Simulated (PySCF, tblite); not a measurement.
# C10H10Fe: changes of charge, part 2 of 2

tblite 0.8.0 and PySCF 2.14.0. Atoms count from 0. Earlier steps stand in the parts before.

### 10 Single point (C10H10Fe+ (doublet)): B3LYP-D3(BJ)/ma-def2-SVP in dimethylsulfoxide

Geometry: PBE0-D3(BJ)/def2-SVP.

The job: settings as JSON, then the geometry in Å.

```
{"job": {"kind": "sp", "xc": "B3LYP", "basis": "ma-def2-SVP", "d3": "d3bj", "grid": 2, "solvent": "dimethylsulfoxide"}, "charge": 1, "multiplicity": 2}
Fe    -0.002085     0.003936    -0.000460
C      1.202683    -0.000421     1.761993
C      0.377742     1.153263     1.717496
C     -0.980490     0.724463     1.655781
C     -0.987033    -0.704961     1.658772
C      0.366789    -1.146090     1.722546
C      1.204666     0.002106    -1.761241
C      0.374618     1.152274    -1.719956
C     -0.981820     0.717790    -1.658545
C     -0.982312    -0.711674    -1.658558
C      0.373589    -1.147170    -1.720175
H      2.292828    -0.005696     1.774695
H      0.725042     2.186384     1.709415
H     -1.856501     1.371453     1.621180
H     -1.868898    -1.344053     1.625808
H      0.704226    -2.182512     1.717501
H      2.294825     0.001558    -1.772900
H      0.717398     2.186924    -1.713183
H     -1.860585     1.361140    -1.625961
H     -1.861540    -1.354379    -1.625515
H      0.715525    -2.182106    -1.712662
```

The log of the run:

```text
final grid: 179056 points
cycle   1  E = -1650.2900257504  dE =  1.535e-04  |g| = 5.001e-02  |ddm| = 1.404e+00
cycle   2  E = -1650.2650645248  dE =  2.496e-02  |g| = 2.850e-01  |ddm| = 6.446e-01
cycle   3  E = -1650.2908955152  dE = -2.583e-02  |g| = 9.800e-03  |ddm| = 4.565e-01
cycle   4  E = -1650.2909434939  dE = -4.798e-05  |g| = 5.437e-04  |ddm| = 4.260e-02
cycle   5  E = -1650.2909436094  dE = -1.156e-07  |g| = 3.263e-04  |ddm| = 3.380e-03
cycle   6  E = -1650.2909436651  dE = -5.568e-08  |g| = 6.785e-05  |ddm| = 2.477e-03
cycle   7  E = -1650.2909436672  dE = -2.041e-09  |g| = 2.931e-05  |ddm| = 3.409e-04
converged SCF energy = -1650.2909436672
```

Wall time 63 s (1 thread of Intel Xeon Platinum 8259CL at 2.50GHz, shared host); peak memory 1.3 GiB.

### 11 Single point (C₁₀H₁₀Fe): B3LYP-D3(BJ)/ma-def2-SVP in tetrahydrofuran

Geometry: PBE0-D3(BJ)/def2-SVP.

The job: settings as JSON, then the geometry in Å.

```
{"job": {"kind": "sp", "xc": "B3LYP", "basis": "ma-def2-SVP", "d3": "d3bj", "grid": 2, "solvent": "tetrahydrofuran"}, "charge": 0, "multiplicity": 1}
Fe     0.000321     0.001711     0.000374
C      1.211434    -0.000304     1.638148
C      0.376095     1.155187     1.635854
C     -0.980919     0.717968     1.634323
C     -0.984428    -0.707779     1.635260
C      0.370408    -1.151654     1.637345
C      1.212814     0.001082    -1.637397
C      0.374985     1.154611    -1.636754
C     -0.980939     0.714428    -1.636074
C     -0.981281    -0.711200    -1.635850
C      0.374426    -1.152037    -1.636375
H      2.300191    -0.003008     1.619510
H      0.715138     2.189793     1.615236
H     -1.860150     1.359983     1.611914
H     -1.866789    -1.345515     1.613711
H      0.704361    -2.187940     1.618152
H      2.301558     0.000811    -1.617774
H      0.711723     2.189982    -1.616711
H     -1.861608     1.354517    -1.614996
H     -1.862252    -1.350867    -1.614579
H      0.710647    -2.187569    -1.616088
```

The log of the run:

```text
final grid: 179056 points
cycle   1  E = -1650.4563986825  dE = -2.775e-04  |g| = 2.227e-02  |ddm| = 1.156e+00
cycle   2  E = -1650.4553526361  dE =  1.046e-03  |g| = 8.739e-02  |ddm| = 3.551e-01
cycle   3  E = -1650.4563686209  dE = -1.016e-03  |g| = 2.971e-02  |ddm| = 2.569e-01
cycle   4  E = -1650.4565150242  dE = -1.464e-04  |g| = 1.492e-03  |ddm| = 8.757e-02
cycle   5  E = -1650.4565155129  dE = -4.887e-07  |g| = 5.402e-04  |ddm| = 7.362e-03
cycle   6  E = -1650.4565155684  dE = -5.556e-08  |g| = 1.280e-04  |ddm| = 4.171e-03
cycle   7  E = -1650.4565155711  dE = -2.608e-09  |g| = 2.151e-05  |ddm| = 4.419e-04
converged SCF energy = -1650.4565155711
```

It took 48 s on 1 thread of Intel Xeon Platinum 8259CL at 2.50GHz, shared host; peak memory 1.3 GiB.

### 12 Single point (C10H10Fe+ (doublet)): B3LYP-D3(BJ)/ma-def2-SVP in tetrahydrofuran

Geometry: PBE0-D3(BJ)/def2-SVP.

The job: settings as JSON, then the geometry in Å.

```
{"job": {"kind": "sp", "xc": "B3LYP", "basis": "ma-def2-SVP", "d3": "d3bj", "grid": 2, "solvent": "tetrahydrofuran"}, "charge": 1, "multiplicity": 2}
Fe    -0.002085     0.003936    -0.000460
C      1.202683    -0.000421     1.761993
C      0.377742     1.153263     1.717496
C     -0.980490     0.724463     1.655781
C     -0.987033    -0.704961     1.658772
C      0.366789    -1.146090     1.722546
C      1.204666     0.002106    -1.761241
C      0.374618     1.152274    -1.719956
C     -0.981820     0.717790    -1.658545
C     -0.982312    -0.711674    -1.658558
C      0.373589    -1.147170    -1.720175
H      2.292828    -0.005696     1.774695
H      0.725042     2.186384     1.709415
H     -1.856501     1.371453     1.621180
H     -1.868898    -1.344053     1.625808
H      0.704226    -2.182512     1.717501
H      2.294825     0.001558    -1.772900
H      0.717398     2.186924    -1.713183
H     -1.860585     1.361140    -1.625961
H     -1.861540    -1.354379    -1.625515
H      0.715525    -2.182106    -1.712662
```

The log of the run:

```text
final grid: 179056 points
cycle   1  E = -1650.2812389474  dE =  1.538e-04  |g| = 4.203e-02  |ddm| = 1.177e+00
cycle   2  E = -1650.2636095449  dE =  1.763e-02  |g| = 2.393e-01  |ddm| = 5.242e-01
cycle   3  E = -1650.2818534886  dE = -1.824e-02  |g| = 8.482e-03  |ddm| = 3.881e-01
cycle   4  E = -1650.2818899792  dE = -3.649e-05  |g| = 3.948e-04  |ddm| = 3.812e-02
cycle   5  E = -1650.2818900317  dE = -5.246e-08  |g| = 2.619e-04  |ddm| = 1.971e-03
cycle   6  E = -1650.2818900659  dE = -3.417e-08  |g| = 7.188e-05  |ddm| = 1.538e-03
cycle   7  E = -1650.2818900682  dE = -2.318e-09  |g| = 2.591e-05  |ddm| = 2.936e-04
converged SCF energy = -1650.2818900682
```

Run time: 66 s. Hardware: 1 thread of Intel Xeon Platinum 8259CL at 2.50GHz, shared host; peak memory 1.3 GiB.

### 13 Single point (C₁₀H₁₀Fe): B3LYP-D3(BJ)/ma-def2-SVP in water

Geometry: PBE0-D3(BJ)/def2-SVP.

The job: settings as JSON, then the geometry in Å.

```
{"job": {"kind": "sp", "xc": "B3LYP", "basis": "ma-def2-SVP", "d3": "d3bj", "grid": 2, "solvent": "water"}, "charge": 0, "multiplicity": 1}
Fe     0.000321     0.001711     0.000374
C      1.211434    -0.000304     1.638148
C      0.376095     1.155187     1.635854
C     -0.980919     0.717968     1.634323
C     -0.984428    -0.707779     1.635260
C      0.370408    -1.151654     1.637345
C      1.212814     0.001082    -1.637397
C      0.374985     1.154611    -1.636754
C     -0.980939     0.714428    -1.636074
C     -0.981281    -0.711200    -1.635850
C      0.374426    -1.152037    -1.636375
H      2.300191    -0.003008     1.619510
H      0.715138     2.189793     1.615236
H     -1.860150     1.359983     1.611914
H     -1.866789    -1.345515     1.613711
H      0.704361    -2.187940     1.618152
H      2.301558     0.000811    -1.617774
H      0.711723     2.189982    -1.616711
H     -1.861608     1.354517    -1.614996
H     -1.862252    -1.350867    -1.614579
H      0.710647    -2.187569    -1.616088
```

The log of the run:

```text
final grid: 179056 points
cycle   1  E = -1650.4575580722  dE = -4.585e-04  |g| = 2.629e-02  |ddm| = 1.437e+00
cycle   2  E = -1650.4562067810  dE =  1.351e-03  |g| = 9.971e-02  |ddm| = 4.401e-01
cycle   3  E = -1650.4575016111  dE = -1.295e-03  |g| = 3.660e-02  |ddm| = 2.975e-01
cycle   4  E = -1650.4577222746  dE = -2.207e-04  |g| = 1.829e-03  |ddm| = 1.034e-01
cycle   5  E = -1650.4577230044  dE = -7.298e-07  |g| = 6.763e-04  |ddm| = 8.917e-03
cycle   6  E = -1650.4577230930  dE = -8.865e-08  |g| = 1.717e-04  |ddm| = 6.586e-03
cycle   7  E = -1650.4577230978  dE = -4.805e-09  |g| = 1.708e-05  |ddm| = 5.572e-04
converged SCF energy = -1650.4577230978
```

Wall time 43 s (1 thread of Intel Xeon Platinum 8259CL at 2.50GHz, shared host); peak memory 1.3 GiB.

### 14 Single point (C10H10Fe+ (doublet)): B3LYP-D3(BJ)/ma-def2-SVP in water

Geometry: PBE0-D3(BJ)/def2-SVP.

The job: settings as JSON, then the geometry in Å.

```
{"job": {"kind": "sp", "xc": "B3LYP", "basis": "ma-def2-SVP", "d3": "d3bj", "grid": 2, "solvent": "water"}, "charge": 1, "multiplicity": 2}
Fe    -0.002085     0.003936    -0.000460
C      1.202683    -0.000421     1.761993
C      0.377742     1.153263     1.717496
C     -0.980490     0.724463     1.655781
C     -0.987033    -0.704961     1.658772
C      0.366789    -1.146090     1.722546
C      1.204666     0.002106    -1.761241
C      0.374618     1.152274    -1.719956
C     -0.981820     0.717790    -1.658545
C     -0.982312    -0.711674    -1.658558
C      0.373589    -1.147170    -1.720175
H      2.292828    -0.005696     1.774695
H      0.725042     2.186384     1.709415
H     -1.856501     1.371453     1.621180
H     -1.868898    -1.344053     1.625808
H      0.704226    -2.182512     1.717501
H      2.294825     0.001558    -1.772900
H      0.717398     2.186924    -1.713183
H     -1.860585     1.361140    -1.625961
H     -1.861540    -1.354379    -1.625515
H      0.715525    -2.182106    -1.712662
```

The log of the run:

```text
final grid: 179056 points
cycle   1  E = -1650.2906933459  dE =  1.514e-04  |g| = 5.065e-02  |ddm| = 1.422e+00
cycle   2  E = -1650.2650927546  dE =  2.560e-02  |g| = 2.886e-01  |ddm| = 6.549e-01
cycle   3  E = -1650.2915854045  dE = -2.649e-02  |g| = 9.901e-03  |ddm| = 4.619e-01
cycle   4  E = -1650.2916343060  dE = -4.890e-05  |g| = 5.594e-04  |ddm| = 4.290e-02
cycle   5  E = -1650.2916344292  dE = -1.232e-07  |g| = 3.338e-04  |ddm| = 3.543e-03
cycle   6  E = -1650.2916344876  dE = -5.843e-08  |g| = 6.728e-05  |ddm| = 2.584e-03
cycle   7  E = -1650.2916344897  dE = -2.013e-09  |g| = 2.912e-05  |ddm| = 3.465e-04
converged SCF energy = -1650.2916344897
```

It took 65 s on 1 thread of Intel Xeon Platinum 8259CL at 2.50GHz, shared host; peak memory 1.3 GiB.

### 15 Changes of charge: B3LYP-D3(BJ)/ma-def2-SVP

This step combines the energies above: geometries from PBE0-D3(BJ)/def2-SVP, zero-point and thermal terms from GFN2-xTB.

The job: settings as JSON, then the geometry in Å.

```
{"job": {"kind": "rx", "dirs": [1], "deep": 6, "no_vertical": 1, "level": {"xc": "B3LYP", "basis": "ma-def2-SVP", "d3": "d3bj", "solvents": ["dimethylsulfoxide", "tetrahydrofuran", "water"]}}, "charge": 0, "multiplicity": 1}
Fe     0.000321     0.001711     0.000374
C      1.211434    -0.000304     1.638148
C      0.376095     1.155187     1.635854
C     -0.980919     0.717968     1.634323
C     -0.984428    -0.707779     1.635260
C      0.370408    -1.151654     1.637345
C      1.212814     0.001082    -1.637397
C      0.374985     1.154611    -1.636754
C     -0.980939     0.714428    -1.636074
C     -0.981281    -0.711200    -1.635850
C      0.374426    -1.152037    -1.636375
H      2.300191    -0.003008     1.619510
H      0.715138     2.189793     1.615236
H     -1.860150     1.359983     1.611914
H     -1.866789    -1.345515     1.613711
H      0.704361    -2.187940     1.618152
H      2.301558     0.000811    -1.617774
H      0.711723     2.189982    -1.616711
H     -1.861608     1.354517    -1.614996
H     -1.862252    -1.350867    -1.614579
H      0.710647    -2.187569    -1.616088
```

Output (the driver's rows laid out field by field):

```text
ionisation and electron attachment, B3LYP-D3(BJ)/ma-def2-SVP // PBE0-D3(BJ)/def2-SVP

row 1
  change                  oxidation
  charge                  1
  multiplicity            2
  formula                 C10H10Fe
  kept                    yes
  pieces                  1
  point_group             C2v
  adiabatic_electronic_ev 6.4661
  adiabatic_ev            6.4486
  free_energy_ev          6.3669
  s2                      0.781
  bonds_moved             0 1 2.037 2.135; 0 6 2.038 2.135; 0 5 2.036 2.104; 0 10 2.037 2.103
  spin_on                 0 Fe 1.202
  charge_moved            0 Fe 0.246
  vertical_back_ev        6.433
  relaxation_parent_ev    0.0331
  solution                solvent dimethylsulfoxide, absolute_potential_v 4.4366, solvation_parent_kj -14.82, solvation_ion_kj -201.07; solvent tetrahydrofuran, absolute_potential_v 4.6526, solvation_parent_kj -11.89, solvation_ion_kj -177.3; solvent water, absolute_potential_v 4.4203, solvation_parent_kj -15.06, solvation_ion_kj -202.88
```

Run time: 22 min. Hardware: 1 thread of Intel Xeon Platinum 8259CL at 2.50GHz, shared host; peak memory 1.3 GiB.

### 16 Outcome

This closing draws on all 2 parts.

| quantity | value |
| --- | --- |
| strongest single infrared mode (GFN2-xTB) | 3119 cm⁻¹, 133 km/mol |
| zero-point energy (GFN2-xTB) | 100.5 kcal/mol |

In words: No mode is imaginary among the 57: a minimum at this level. Unscaled tight-binding wavenumbers are off by several per cent, some by more. Its intensities can rank the bands wrongly.
